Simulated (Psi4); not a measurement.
**C3H7B (SMILES C=CBC) at 5 levels**

Wanted: a comparison of 5 runs (B3LYP/6-31G*, CAM-B3LYP/6-31G*, M06-L/6-31G*, PBE0/6-31G*, revPBE/6-31G*) of C3H7B. 

Program for the calculation: Psi4 1.11.

1 further run of the same task is left out (it didn't finish).

**1. The system as given**

C3H7B: 11 atoms, total charge 0, spin state singlet. SMILES: `C=CBC`. One bond was lengthened or shortened from a relaxed shape.

Bond lengths: C1–C2 1.337 Å, C2–B3 1.544 Å, B3–C4 1.560 Å, C1–H5 1.087 Å, C1–H6 1.087 Å, C2–H7 1.091 Å, B3–H8 1.203 Å, C4–H9 1.263 Å, C4–H10 1.090 Å, C4–H11 1.098 Å. Some angles: C1–C2–B3 121.1°, C2–B3–C4 121.9°, C1–C2–H7 117.6°, B3–C2–H7 121.2°, C2–C1–H5 123.0°, C2–C1–H6 120.6°, C2–B3–H8 116.7°, C4–B3–H8 121.5°, B3–C4–H9 109.7°, B3–C4–H10 115.5°.

**2. A single-point energy at B3LYP/6-31G(d) (spherical functions) (run 1)**

Contents of job.py:

```python
import psi4

psi4.set_memory(2200000000)
psi4.set_num_threads(1)
psi4.set_output_file('c3h7b.out', False)

m = psi4.geometry("""
C     -1.765140     0.363114     1.124567
C     -0.896740    -0.158386     0.252067
B      0.602860     0.205914     0.303067
C      1.633060    -0.402586    -0.698533
H     -2.825640     0.124714     1.119267
H     -1.429740     1.059014     1.888767
H     -1.285040    -0.852486    -0.494033
H      0.940560     0.983914     1.156267
H      1.279900    -0.144300    -1.882900
H      2.664160    -0.074386    -0.567733
H      1.607760    -1.498486    -0.635733
symmetry c1
""")

options = {'puream': True, 'e_convergence': 1e-09, 'd_convergence': 1e-08, 'scf_type': 'pk', 'dft_radial_points': 99, 'dft_spherical_points': 590}
psi4.set_options(options)

energy_value, wavefunction = psi4.energy('b3lyp/6-31G*', molecule=m, return_wfn=True)
psi4.oeprop(wavefunction, 'WIBERG_LOWDIN_INDICES', 'DIPOLE', 'MULLIKEN_CHARGES', title='B3LYP')
print(f'b3lyp/6-31G* energy: {energy_value:.10f} Eh')
for k, v in sorted(psi4.core.scalar_variables().items()):
    print(f'{k:45s} {v:18.10f}')
```

Run with:

```console
$ python job.py
```

c3h7b.out:

```text
[...]
  Running in c1 symmetry.
[...]
  Nuclear repulsion =   98.188331170126943
[...]
  Multiplicity = 1
[...]
  Nalpha       = 15
  Nbeta        = 15
[...]
    Number of basis functions: 70
[...]
   @RKS iter   1:  -143.00306753804648   -5.17915e-01   1.10438e-02 ADIIS/DIIS
[...]
   @RKS iter  11:  -143.34627240072621   -3.43903e-12   5.43610e-09 DIIS
[...]
  @RKS Final Energy:  -143.34627240072621
   => Energetics <=
    Nuclear Repulsion Energy =             98.1883311701269434
    One-Electron Energy =                -385.2379227579340295
    Two-Electron Energy =                 162.2455121680598609
    DFT Exchange-Correlation Energy =     -18.5421929809790029
    Empirical Dispersion Energy =           0.0000000000000000
    VV10 Nonlocal Energy =                  0.0000000000000000
    Total Energy =                       -143.3462724007262068
[...]
 Multipole Moments:
 ------------------------------------------------------------------------------------
     Multipole            Electronic (a.u.)      Nuclear  (a.u.)        Total (a.u.)
 ------------------------------------------------------------------------------------
 L = 1.  Multiply by 2.5417464519 to convert [e a0] to [Debye]
 Dipole X            :         -1.0820683            0.8102135           -0.2718547
 Dipole Y            :          0.3842498           -0.5200830           -0.1358332
 Dipole Z            :          0.9619732           -0.9929732           -0.0310000
 Magnitude           :                                                    0.3054777
[...]
```

The script printed:

```text
b3lyp/6-31G* energy: -143.3462724007 Eh
CURRENT ENERGY                                   -143.3462724007
CURRENT REFERENCE ENERGY                         -143.3462724007
DD SOLVATION ENERGY                                 0.0000000000
DFT FUNCTIONAL TOTAL ENERGY                      -143.3462724007
DFT TOTAL ENERGY                                 -143.3462724007
DFT VV10 ENERGY                                     0.0000000000
DFT XC ENERGY                                     -18.5421929810
GRID ELECTRONS ALPHA                               14.9999989356
GRID ELECTRONS BETA                                14.9999989356
GRID ELECTRONS TOTAL                               29.9999978712
NUCLEAR REPULSION ENERGY                           98.1883311701
ONE-ELECTRON ENERGY                              -385.2379227579
PCM POLARIZATION ENERGY                             0.0000000000
PE ENERGY                                           0.0000000000
SCF ITERATION ENERGY                             -143.3462724007
SCF ITERATIONS                                     11.0000000000
SCF TOTAL ENERGY                                 -143.3462724007
TWO-ELECTRON ENERGY                               162.2455121681
XC GRID RADIAL POINTS                              99.0000000000
XC GRID SPHERICAL POINTS                          590.0000000000
XC GRID TOTAL POINTS                           605084.0000000000
```

Run time: 20 s. Hardware: 1 thread of Intel Xeon Platinum 8259CL at 2.50GHz (Skylake/Cascade Lake), shared host; peak memory 1.3 GiB.

**3. Energy and forces at CAM-B3LYP/6-31G(d) (spherical functions) (run 2)**

Contents of c3h7b.py:

```python
import psi4

psi4.set_memory(2200000000)
psi4.set_num_threads(1)
psi4.core.set_output_file('psi4.out', False)

mol = psi4.geometry("""
0 1
C     -3.33563117     0.68618601     2.12512364
C     -1.69459300    -0.29930616     0.47633760
B      1.13924029     0.38912107     0.57271363
C      3.08603615    -0.76077728    -1.32003606
H     -5.33968573     0.23567530     2.11510809
H     -2.70181703     2.00124642     3.56925234
H     -2.42837366    -1.61096507    -0.93358707
H      1.77740080     1.85932799     2.18502796
H      2.41866047    -0.27268748    -3.55816532
H      5.03453275    -0.14056917    -1.07285988
H      3.03822607    -2.83172814    -1.20136126
units au
symmetry c1
""")

psi4.set_options({
    'basis': '6-31G*',
    'puream': True,
    'e_convergence': 1e-09,
    'd_convergence': 1e-08,
    'scf_type': 'pk',
    'dft_radial_points': 99,
    'dft_spherical_points': 590,
})

e_tot, wfn = psi4.gradient("CAM-B3LYP", return_wfn=True)
psi4.oeprop(wfn, "QUADRUPOLE", "WIBERG_LOWDIN_INDICES", "MAYER_INDICES", title="CAM-B3LYP")
print('gradient / Eh bohr^-1')
print(e_tot.np.round(6))
print(f'energy = {wfn.energy():.10f} Eh')
for k, v in sorted(psi4.core.scalar_variables().items()):
    print(f'{k:45s} {v:18.10f}')
```

Run with:

```console
$ python c3h7b.py
```

psi4.out:

```text
[...]
  Running in c1 symmetry.
[...]
  Nuclear repulsion =   98.188331212326673
[...]
  Multiplicity = 1
[...]
  Nalpha       = 15
  Nbeta        = 15
[...]
    Number of basis functions: 70
[...]
   @RKS iter   1:  -143.01916993274327   -7.95939e-01   8.88071e-03 ADIIS/DIIS
[...]
   @RKS iter  11:  -143.23966255604637   -7.16227e-12   6.02945e-09 DIIS
[...]
  @RKS Final Energy:  -143.23966255604637
   => Energetics <=
    Nuclear Repulsion Energy =             98.1883312123266734
    One-Electron Energy =                -385.2129408132789763
    Two-Electron Energy =                 160.1161400007216287
    DFT Exchange-Correlation Energy =     -16.3311929558156876
    Empirical Dispersion Energy =           0.0000000000000000
    VV10 Nonlocal Energy =                  0.0000000000000000
    Total Energy =                       -143.2396625560463690
[...]
  -Total Gradient:
     Atom            X                  Y                   Z
    ------   -----------------  -----------------  -----------------
       1        0.000346587176    -0.000430051195    -0.000906798891
       2       -0.000640914519     0.001161340037     0.000711074945
       3        0.002224756640    -0.003060303104     0.000440126775
       4        0.016177549132    -0.010492481213     0.056328099366
       5        0.001095291357    -0.000248601329    -0.000401408620
       6        0.000508782613    -0.000510381084    -0.000677921135
       7        0.000175893966     0.000480645080     0.000695982122
       8       -0.000519476661     0.000667886273     0.000552203220
       9       -0.018837324738     0.013222451404    -0.061987615900
      10       -0.000732058196    -0.001109739163     0.002666842365
      11        0.000199906781     0.000318725493     0.002580440137
[...]
```

On the terminal:

```text
gradient / Eh bohr^-1
[[ 0.000347 -0.00043  -0.000907]
 [-0.000641  0.001161  0.000711]
 [ 0.002225 -0.00306   0.00044 ]
 [ 0.016178 -0.010492  0.056328]
 [ 0.001095 -0.000249 -0.000401]
 [ 0.000509 -0.00051  -0.000678]
 [ 0.000176  0.000481  0.000696]
 [-0.000519  0.000668  0.000552]
 [-0.018837  0.013222 -0.061988]
 [-0.000732 -0.00111   0.002667]
 [ 0.0002    0.000319  0.00258 ]]
energy = -143.2396625560 Eh
CURRENT ENERGY                                   -143.2396625560
CURRENT REFERENCE ENERGY                         -143.2396625560
DD SOLVATION ENERGY                                 0.0000000000
DFT FUNCTIONAL TOTAL ENERGY                      -143.2396625560
DFT TOTAL ENERGY                                 -143.2396625560
DFT VV10 ENERGY                                     0.0000000000
DFT XC ENERGY                                     -16.3311929558
GRID ELECTRONS ALPHA                               14.9999989181
GRID ELECTRONS BETA                                14.9999989181
GRID ELECTRONS TOTAL                               29.9999978362
NUCLEAR REPULSION ENERGY                           98.1883312123
ONE-ELECTRON ENERGY                              -385.2129408133
PCM POLARIZATION ENERGY                             0.0000000000
PE ENERGY                                           0.0000000000
SCF ITERATION ENERGY                             -143.2396625560
SCF ITERATIONS                                     11.0000000000
SCF TOTAL ENERGY                                 -143.2396625560
TWO-ELECTRON ENERGY                               160.1161400007
XC GRID RADIAL POINTS                              99.0000000000
XC GRID SPHERICAL POINTS                          590.0000000000
XC GRID TOTAL POINTS                           605084.0000000000
```

Wall time 34 s (1 thread of Intel Xeon Platinum 8259CL at 2.50GHz (Skylake/Cascade Lake), shared host); peak memory 1.4 GiB.

Runs 3 to 4 aren't shown in full; the table further down has their settings and results.

**4. Energy and forces at revPBE/6-31G(d) (spherical functions) (run 5)**

Contents of job.inp:

```
memory 2200 mb

molecule mol {
  0 1
  C     -1.765140     0.363114     1.124567
  C     -0.896740    -0.158386     0.252067
  B      0.602860     0.205914     0.303067
  C      1.633060    -0.402586    -0.698533
  H     -2.825640     0.124714     1.119267
  H     -1.429740     1.059014     1.888767
  H     -1.285040    -0.852486    -0.494033
  H      0.940560     0.983914     1.156267
  H      1.279900    -0.144300    -1.882900
  H      2.664160    -0.074386    -0.567733
  H      1.607760    -1.498486    -0.635733
  symmetry c1
  no_reorient
  no_com
}

set basis 6-31G*
set puream true
set e_convergence 1e-09
set d_convergence 1e-08
set scf_type pk
set dft_radial_points 99
set dft_spherical_points 590

gradient("revpbe")
print_variables()
```

Run with:

```console
$ psi4 job.inp job.out -n 1
```

job.out:

```text
[...]
  Running in c1 symmetry.
[...]
  Nuclear repulsion =   98.188331170126943
[...]
  Multiplicity = 1
[...]
  Nalpha       = 15
  Nbeta        = 15
[...]
    Number of basis functions: 70
[...]
   @RKS iter   1:  -142.85990514087354   -3.19658e-01   1.23336e-02 ADIIS/DIIS
[...]
   @RKS iter  12:  -143.29070281291359   -2.41585e-12   5.63083e-09 DIIS
[...]
  @RKS Final Energy:  -143.29070281291359
   => Energetics <=
    Nuclear Repulsion Energy =             98.1883311701269434
    One-Electron Energy =                -385.2448783710987641
    Two-Electron Energy =                 166.6205097651107110
    DFT Exchange-Correlation Energy =     -22.8546653770524841
    Empirical Dispersion Energy =           0.0000000000000000
    VV10 Nonlocal Energy =                  0.0000000000000000
    Total Energy =                       -143.2907028129135938
[...]
  -Total Gradient:
     Atom            X                  Y                   Z
    ------   -----------------  -----------------  -----------------
       1        0.010324286456    -0.005306056305    -0.009529525777
       2       -0.010670934846     0.005890031370     0.009280186162
       3        0.001118133823    -0.002916939904     0.000864360272
       4        0.015593837765    -0.012050884516     0.053953016046
       5        0.008382916249     0.000961473485    -0.000909838313
       6       -0.001140364655    -0.005013591039    -0.005760288471
       7        0.002804672238     0.005011192670     0.005543610448
       8       -0.002287427098    -0.003152934002    -0.003629649178
       9       -0.017133962841     0.012364296286    -0.055044868658
      10       -0.007261920632    -0.002931529922     0.002288959746
      11        0.000270449706     0.007144756032     0.002944351229
[...]
```

Wall time 29 s (1 thread of Intel Xeon Platinum 8259CL at 2.50GHz (Skylake/Cascade Lake), shared host); peak memory 1.3 GiB.

**5. Overview of the runs**

```
run                                   level      task  energy (Eh)  dipole moment (D)  HOMO energy (eV)  LUMO energy (eV)  wall time
  1      B3LYP/6-31G* (spherical functions)    energy  -143.346272               0.78             -7.65             -1.44       20 s
  2  CAM-B3LYP/6-31G* (spherical functions)  gradient  -143.239663               0.74             -9.21             -0.06       34 s
  3      M06-L/6-31G* (spherical functions)    energy  -143.312884               0.80             -7.02             -2.00       47 s
  4       PBE0/6-31G* (spherical functions)  gradient  -143.146410               0.78             -7.95             -1.30       28 s
  5     revPBE/6-31G* (spherical functions)  gradient  -143.290703               0.81             -6.77             -2.18       29 s
```

**6. Outcome**

```
                       quantity          value
            run 5: total energy  -143.29070 Eh
           run 5: dipole moment         0.81 D
             run 5: HOMO energy       -6.77 eV
             run 5: LUMO energy       -2.18 eV
           run 5: HOMO–LUMO gap        4.59 eV
run 5: largest force on an atom     3.032 eV/Å
```

The dipole moment (its size) runs from 0.74 D (CAM-B3LYP/6-31G*) to 0.81 D (revPBE/6-31G*). The HOMO–LUMO gap runs from 4.59 eV (revPBE/6-31G*) to 9.15 eV (CAM-B3LYP/6-31G*). Totals of different functionals can't be ranked against each other. All runs together took 2.6 min, the longest 47 s.
